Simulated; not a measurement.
# Ca2Sn: a listed cell, distorted in several ways

Computed with an electronic-structure code (DFT PBEsol, scalar-relativistic, plane waves, PAW, unless a step's input says otherwise).

**1. The system as given**

Symmetry: Fm-3m, No. 225, cubic system. The conventional cell has a = 7.561 Å, b = 7.561 Å, c = 7.561 Å, α = 90.00°, β = 90.00°, γ = 90.00°. Ca (site symmetry -43m) is surrounded by 4 Sn at 3.27 Å. Sn (site symmetry m-3m) has 8 Ca at 3.27 Å as nearest neighbours.

As a file:

```cif
data_structure
_symmetry_space_group_name_H-M 'P 1'
_symmetry_Int_Tables_number 1
_cell_length_a 5.3465
_cell_length_b 5.3465
_cell_length_c 5.3465
_cell_angle_alpha 60.000
_cell_angle_beta 60.000
_cell_angle_gamma 60.000
_cell_volume 108.07
loop_
_atom_site_label
_atom_site_type_symbol
_atom_site_fract_x
_atom_site_fract_y
_atom_site_fract_z
_atom_site_occupancy
Ca1 Ca 0.75000 0.75000 0.75000 1
Ca2 Ca 0.25000 0.25000 0.25000 1
Sn1 Sn 0.00000 0.00000 0.00000 1
```

The structure comes from the Materials Project (structure only).

**2. A distortion that keeps the symmetry**

Against the listed cell: strain xx, yy, zz, yz, xz, xy = +1.5, +1.5, +1.5, +0.0, +0.0, +0.0 %.

The input, input.yaml:

```yaml
crystal:
  lattice:
    - [0.0, 3.8374656548, 3.8374656548]
    - [3.8374656548, 0.0, 3.8374656548]
    - [3.8374656548, 3.8374656548, 0.0]
  atoms:
    - { symbol: Ca, position: [0.75, 0.75, 0.75] }
    - { symbol: Ca, position: [0.25, 0.25, 0.25] }
    - { symbol: Sn, position: [0.0, 0.0, 0.0] }
basis:
  ecutwfc: 420
kpoints:
  mp_grid: { grid: [8, 8, 8] }
hamiltonian:
  xc: pbesol
scf:
  occupations: { method: gaussian, width: 0.05 }
output:
  forces: true
  stress: true
  eigenvalues: true
  populations: true
```

Run with:

```sh
dft run input.yaml --threads 1 --pin off --max-ram 1331MiB --backend cpu --events-out ev --progress --plain --runs-dir out
```

Q: Estimate wall time and peak memory on 1 thread of an x86-64 CPU, shared host.

About 8.8 s, with a peak of 0.4 GiB.
